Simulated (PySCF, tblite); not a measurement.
# C₄H₈F₃Ge radical: geometry, infrared bands and EPR parameters

Aim: predict the infrared bands and EPR parameters of C₄H₈F₃Ge radical (`[CH2]C[CH2][GeH2][C](F)(F)F`).

The runs use tblite 0.8.0 and PySCF 2.14.0, with density-fitted response routines of our own; the level of theory stands in each step. All values are computed, except where a source is named. Atoms count from 0, in the outputs and in this text.

## 1. Starting geometry

16 atoms, charge 0, multiplicity 2; geometry from: force field or distance geometry start.

Bonds of the start (Å): C0–C1 1.51, C1–C2 1.49, C2–Ge3 1.94, Ge3–C4 1.94, C4–F5 1.38, C4–F6 1.37, C4–F7 1.37, C0–H8 1.12, C0–H9 1.09, C1–H10 1.11, C1–H11 1.14, C2–H12 1.12, C2–H13 1.11, Ge3–H14 1.56, Ge3–H15 1.55.

## 2. Optimising the geometry with GFN2-xTB

The job: settings as JSON, then the geometry in Å.

```
{"job": {"kind": "relax", "xc": "GFN2-xTB", "basis": "xTB"}, "charge": 0, "multiplicity": 2}
C      1.924800     1.005500     0.248700
C      1.360500    -0.340800     0.624200
C      0.588300    -1.013100    -0.452800
Ge    -0.960300    -0.021800    -1.066500
C     -2.263400     0.330400     0.327300
F     -2.326400     1.709400     0.427600
F     -1.863700    -0.140500     1.553800
F     -3.485600    -0.214400     0.025300
H      1.569700     1.811500     0.934700
H      3.012400     1.007700     0.328800
H      0.863000    -0.329600     1.612300
H      2.267100    -1.009400     0.774000
H      0.313900    -2.037400    -0.098000
H      1.260900    -1.146200    -1.325900
H     -0.587400     1.302400    -1.807900
H     -1.681500    -0.904700    -2.116900
```

On the command line:

```bash
OMP_NUM_THREADS=1 python probes_run.py task.json out
```

One launch serves the whole session: the jobs run in the order shown.

Log:

```text
step      E/eV     max force
  0    -779.55025    2.513
  1    -779.87040    1.615
  2    -780.04779    0.904
  3    -780.13970    0.696
  4    -780.19977    0.555
  5    -780.23199    0.515
  6    -780.26238    0.478
  7    -780.28336    0.352
  8    -780.29655    0.264
  9    -780.30498    0.226
 10    -780.31204    0.236
 11    -780.31796    0.224
 12    -780.32293    0.207
 13    -780.32734    0.151
 14    -780.33219    0.223
 15    -780.33817    0.268
 16    -780.34418    0.216
 17    -780.34862    0.154
 18    -780.35170    0.117
 19    -780.35457    0.174
 20    -780.35795    0.185
 21    -780.36122    0.160
 22    -780.36325    0.098
 23    -780.36450    0.104
 24    -780.36585    0.107
 25    -780.36742    0.140
 26    -780.36898    0.109
 27    -780.37021    0.129
 28    -780.37118    0.092
 29    -780.37220    0.102
 30    -780.37361    0.105
 31    -780.37496    0.090
 32    -780.37630    0.100
 33    -780.37765    0.097
 34    -780.37909    0.104
 35    -780.38048    0.095
 36    -780.38163    0.078
 37    -780.38246    0.073
 38    -780.38319    0.070
 39    -780.38394    0.087
 40    -780.38468    0.087
 41    -780.38536    0.072
 42    -780.38598    0.076
 43    -780.38656    0.060
 44    -780.38713    0.068
 45    -780.38773    0.067
 46    -780.38841    0.086
 47    -780.38933    0.090
 48    -780.39057    0.092
 49    -780.39202    0.085
 50    -780.39352    0.086
 51    -780.39516    0.097
 52    -780.39727    0.142
 53    -780.39960    0.196
 54    -780.39884    0.399
 55    -780.40246    0.175
 56    -780.40294    0.339
 57    -780.40542    0.091
 58    -780.40692    0.087
 59    -780.40905    0.162
 60    -780.41141    0.136
 61    -780.41318    0.095
 62    -780.41509    0.110
 63    -780.41729    0.166
 64    -780.41884    0.204
 65    -780.42197    0.109
 66    -780.42391    0.094
 67    -780.42490    0.076
 68    -780.42574    0.085
 69    -780.42671    0.079
 70    -780.42773    0.067
 71    -780.42876    0.071
 72    -780.42996    0.106
 73    -780.43124    0.099
 74    -780.43227    0.070
 75    -780.43293    0.064
 76    -780.43350    0.061
 77    -780.43429    0.080
 78    -780.43551    0.098
 79    -780.43671    0.104
 80    -780.43785    0.119
 81    -780.43867    0.130
 82    -780.43980    0.107
 83    -780.44058    0.113
 84    -780.44162    0.048
 85    -780.44213    0.037
 86    -780.44241    0.047
 87    -780.44261    0.043
 88    -780.44286    0.044
 89    -780.44315    0.028
 90    -780.44345    0.034
 91    -780.44366    0.036
 92    -780.44380    0.029
 93    -780.44391    0.027
 94    -780.44408    0.028
 95    -780.44430    0.047
 96    -780.44455    0.056
 97    -780.44478    0.044
 98    -780.44503    0.033
 99    -780.44532    0.042
100    -780.44565    0.044
101    -780.44596    0.051
102    -780.44632    0.053
103    -780.44683    0.059
104    -780.44759    0.079
105    -780.44841    0.076
106    -780.44895    0.041
107    -780.44919    0.031
108    -780.44938    0.027
109    -780.44963    0.048
110    -780.44997    0.062
111    -780.45029    0.046
112    -780.45044    0.022
113    -780.45053    0.028
114    -780.45069    0.029
115    -780.45092    0.044
116    -780.45123    0.050
117    -780.45150    0.049
118    -780.45173    0.048
119    -780.45196    0.045
120    -780.45226    0.051
121    -780.45265    0.070
122    -780.45327    0.060
123    -780.45409    0.068
124    -780.45449    0.054
125    -780.45477    0.056
126    -780.45513    0.059
127    -780.45549    0.058
128    -780.45653    0.057
129    -780.45696    0.062
130    -780.45760    0.065
131    -780.45814    0.047
132    -780.45857    0.055
133    -780.45883    0.035
134    -780.45894    0.021
135    -780.45901    0.021
136    -780.45910    0.027
137    -780.45919    0.025
138    -780.45924    0.013
139    -780.45925    0.007
```

Step by step: (not every step is listed)

```
step  energy from step 0 (eV)  largest force (eV/Å)
   0                   0.0000                2.5132
   1                  -0.3202                1.6149
   2                  -0.4975                0.9038
   3                  -0.5894                0.6961
   4                  -0.6495                0.5555
   5                  -0.6817                0.5145
   6                  -0.7121                0.4782
   7                  -0.7331                0.3524
   8                  -0.7463                0.2636
  20                  -0.8077                0.1853
  32                  -0.8261                0.0998
  44                  -0.8369                0.0684
  56                  -0.8527                0.3386
  68                  -0.8755                0.0850
  80                  -0.8876                0.1189
  92                  -0.8936                0.0290
 104                  -0.8973                0.0788
 116                  -0.9010                0.0501
 128                  -0.9063                0.0569
 134                  -0.9087                0.0209
 135                  -0.9088                0.0215
 136                  -0.9089                0.0268
 137                  -0.9089                0.0250
 138                  -0.9090                0.0127
 139                  -0.9090                0.0075
```

Distances of close pairs at the start and the end, largest changes first:

```
   bond  before (Å)  after (Å)  change (Å)
 Ge3–C4       1.940      2.011      +0.070
Ge3–H14       1.563      1.500      -0.063
 C2–Ge3       1.938      1.987      +0.048
  C1–C2       1.486      1.534      +0.048
  C0–H8       1.116      1.073      -0.043
Ge3–H15       1.550      1.508      -0.042
  C4–F5       1.384      1.344      -0.040
 C1–H11       1.136      1.101      -0.035
```

The next job starts from the end point, and lists it.

## 3. Harmonic vibrations with GFN2-xTB

The job: settings as JSON, then the geometry in Å.

```
{"job": {"kind": "ir", "xc": "GFN2-xTB", "basis": "xTB"}, "charge": 0, "multiplicity": 2}
C      1.501901     1.045356     0.410568
C      1.322096    -0.375965     0.758057
C      0.752163    -1.143870    -0.441559
Ge    -0.788165    -0.133731    -1.185808
C     -1.993023     0.416092     0.326960
F     -1.614281     1.549652     0.941913
F     -2.063595    -0.527354     1.288857
F     -3.256517     0.619631    -0.091176
H      1.368068     1.809123     1.152499
H      2.044246     1.294917    -0.484801
H      0.649965    -0.469629     1.613918
H      2.280261    -0.833503     1.049043
H      0.441045    -2.147586    -0.148202
H      1.511917    -1.247404    -1.216138
H     -0.473536     1.128279    -1.932185
H     -1.690145    -0.975063    -2.053355
```

Log:

```text
mode    cm-1     km/mol
  1      20.2      0.06
  2      63.7      0.02
  3      82.8      2.31
  4     107.5      6.42
  5     179.3      0.08
  6     183.7      0.16
  7     210.7      2.60
  8     244.2      7.67
  9     293.0     37.78
 10     363.7     24.18
 11     426.2     44.90
 12     456.0      7.08
 13     460.7      2.65
 14     556.8     13.27
 15     577.8     22.67
 16     601.7     33.95
 17     640.1      9.10
 18     668.4    237.56
 19     760.5     47.07
 20     815.8    177.53
 21     837.8      5.78
 22     958.7      5.55
 23     994.4     19.37
 24    1015.6    209.75
 25    1027.4    208.27
 26    1108.7     97.27
 27    1111.9     11.94
 28    1123.5      2.22
 29    1178.8      2.66
 30    1236.8      4.90
 31    1312.5      0.34
 32    1393.1      0.26
 33    1435.6      0.89
 34    1458.1      4.72
 35    1952.7    254.04
 36    2026.8    402.39
 37    2836.9     37.18
 38    2961.3     15.88
 39    2975.2     13.86
 40    2980.1     36.86
 41    3098.8     17.75
 42    3159.6     17.91
```

Which atoms move in the most intense modes:

```csv
cm⁻¹,km/mol,atoms
668,237.6,"H15 66 %, H14 18 %"
760,47.1,"H12 29 %, C2 28 %, H13 18 %"
816,177.5,"H15 49 %, H14 43 %"
1016,209.8,"C4 69 %, F6 18 %"
1027,208.3,"C4 70 %, F5 16 %, F7 10 %"
1109,97.3,"C4 63 %, F5 11 %"
1953,254.0,"H15 80 %, H14 19 %"
2027,402.4,"H14 80 %, H15 19 %"
```

## 4. EPR parameters: B3LYP/def2-TZVP-core+pcH-1

Settings changed since step 3:

```diff
@@ -1,2 +1,2 @@
-{"job": {"kind": "ir", "xc": "GFN2-xTB", "basis": "xTB"}, "charge": 0, "multiplicity": 2}
+{"job": {"kind": "epr", "basis": "pcH-1"}, "charge": 0, "multiplicity": 2}
 C      1.501901     1.045356     0.410568
```

Method: UKS B3LYP, def2-TZVP-core on Ge, pcH-1 on C F H, non-relativistic, mean-field spin-orbit, GIAO.

Log:

```text
UKS, coarse grid
  cycle   1  E = -2533.59136145  |g| = 1.46e+00
  cycle   2  E = -2533.34665255  |g| = 1.36e+00
  cycle   3  E = -2533.74356080  |g| = 4.16e-01
  cycle   4  E = -2533.79332145  |g| = 9.82e-02
  cycle   5  E = -2533.79539570  |g| = 1.54e-02
  cycle   6  E = -2533.79544459  |g| = 3.50e-03
  cycle   7  E = -2533.79544953  |g| = 1.37e-03
  cycle   8  E = -2533.79545144  |g| = 7.55e-04
UKS, final grid
  cycle   1  E = -2533.79535446  |g| = 8.30e-04
  cycle   2  E = -2533.79535421  |g| = 1.29e-03
  cycle   3  E = -2533.79535467  |g| = 6.72e-05
  cycle   4  E = -2533.79535467  |g| = 3.87e-05
  cycle   5  E = -2533.79535467  |g| = 1.55e-05
E = -2533.79535467 Eh   <S^2> = 0.7534 (exact 0.7500)
g shifts (ppm)      1          2          3
  rmc          -140       -140       -140
  gc              6         48         40
  oz_so        -109        430       1215
  total        -242        338       1116
hyperfine (MHz)  atom isotope    a_iso     a_fc   dipolar eigenvalues
    0   13C     114.91     115.01    -79.70    -79.08    158.78
    1   13C     -29.77     -29.78     -2.53     -0.30      2.83
    2   13C      52.32      52.31     -3.30     -3.22      6.52
    3  73Ge       1.99       2.02     -0.37      0.08      0.28
    4   13C       0.81       0.81     -0.59     -0.36      0.95
    5   19F      21.45      21.46     -8.35     -7.96     16.31
    6   19F      -0.24      -0.26     -1.57     -0.67      2.24
    7   19F      -0.19      -0.19     -1.44     -0.32      1.76
    8    1H     -58.16     -58.17    -38.29     -0.83     39.11
    9    1H     -54.53     -54.54    -37.98     -1.07     39.04
   10    1H      15.74      15.74     -5.30     -4.23      9.53
   11    1H     136.38     136.38     -5.80     -2.48      8.28
   12    1H       5.84       5.84     -2.30     -2.11      4.41
   13    1H      -2.97      -2.98     -3.28     -2.71      5.99
   14    1H      20.06      20.06     -3.35     -2.69      6.04
   15    1H       7.41       7.41     -1.02     -0.76      1.78
```

Run time: 4.9 min. Hardware: 1 thread of Arm Neoverse V1, shared host; peak memory 1.5 GiB.

Principal g values 2.00208, 2.00266, 2.00344; g(iso) = 2.00272, against 2.00232 for a free electron.

Hyperfine couplings; where a row names several nuclei, a(iso) is their mean (it holds for fast rotation or exchange) and the dipolar term the largest among them:

```csv
nuclei,isotope,a(iso) (MHz),"a(iso) (G, at g = 2.0023)",largest dipolar term (MHz)
C0,13C,114.9,41.0,158.8
"H10, H11",1H,76.1,27.1,9.5
"H8, H9",1H,-56.3,-20.1,39.1
C2,13C,52.3,18.7,6.5
C1,13C,-29.8,-10.6,2.8
"H14, H15",1H,13.7,4.9,6.0
"F5, F6, F7",19F,7.0,2.5,16.3
Ge3,73Ge,2.0,0.7,-0.4
"H12, H13",1H,1.4,0.5,6.0
C4,13C,0.8,0.3,1.0
```

Mulliken spin populations:

C0 1.05; C1 -0.08; C2 0.02; Ge3 0.02; C4 0.00; F5 0.00; F6 0.00; F7 0.00; H8 -0.04; H9 -0.04; H10 0.01; H11 0.06; H12 0.00; H13 0.00; H14 0.01; H15 0.01

In first order the couplings over 0.8 MHz of 1H, 19F give 324 distinct lines over 112.8 G, if the averaged nuclei exchange fast; the same motion can average rows kept apart here too.

Orbitals, density, ELF and potential are computed afterwards from the orbital file.

ELF in a plane through or near 5 of the atoms.

Ten even steps from ' ' (0.00) to '@' (1.00):
```
                                                        
                                                        
                                                        
                ..++%%##==                              
              ..==@@@@@@%%      ::----::                
            ..::**@@@@@@@@..  --##%%%%++..              
            ::==**%%@@@@%%::  ==%%%%%%==    ..          
            ::==**++++--%%++    ::==--  ::**++::        
            ..::++++--==%%==    ..--::..++%%##--        
                ::++++**==  ..::==##**..++%%##--        
                        ..--::::--..==  ..++==..        
                    ..::==**..**++--::..    ..          
                  ++####**##..****::++++..              
                %%@@@@@@**====::--@@@@@@@@==            
              ..%%@@@@@@++....--%%@@@@@@@@%%..          
                --%%@@**..    ..%%@@@@@@@@++            
                  ..::..        ++@@@@@@**..            
                                ..====::                
                                                        
                                                        
```
The map spans 11.7 Å across and 9.3 Å up, centred on the molecule. Atoms in the plane (x, y in Å): C0 (-1.4, 1.0), Ge3 (0.9, -0.9), H8 (-1.4, 2.1), H13 (-1.4, -1.8), H15 (1.9, -2.0).

On the surface of density 0.002 e/bohr³ the electrostatic potential runs from -0.75 V near F7 to 1.19 V near H13.

The spin density lies nearest to C0 64 %; H8, H9 about 10 % each; H11 6 %.

## 5. Outcome

| quantity | value |
| --- | --- |
| strongest single infrared mode (GFN2-xTB) | 2027 cm⁻¹, 402 km/mol |
| zero-point energy (GFN2-xTB) | 65.6 kcal/mol |
| g(iso) (B3LYP) | 2.00272 |
| ⟨S²⟩ | 0.753 (exact 0.75) |
| largest a(iso) (averaged by class) | 13C on C0, 114.9 MHz |
| potential on the surface of density 0.002 e/bohr³, 1st and 99th percentile | -0.75 V and 1.19 V |

Relaxing lowered the energy by 0.909 eV in 139 steps; the close pair that moved most is Ge3–C4, from 1.940 to 2.011 Å. All 42 modes are real, so the xTB geometry is a minimum. The strongest single mode, at 2027 cm⁻¹, moves mainly H14. Unscaled tight-binding wavenumbers are off by several per cent, some by more. Its intensities can rank the bands wrongly. C0 carries the largest spin population, 1.05 e. The isotropic g lies 0.4 ppt above the free-electron value. The hyperfine terms hold no scalar relativity, which the heavier nuclei need. These values are for one conformer; the search (at its own cheap level) found 2 more, at 0.56, 1.97 kcal/mol, and measured spectra average over such forms.
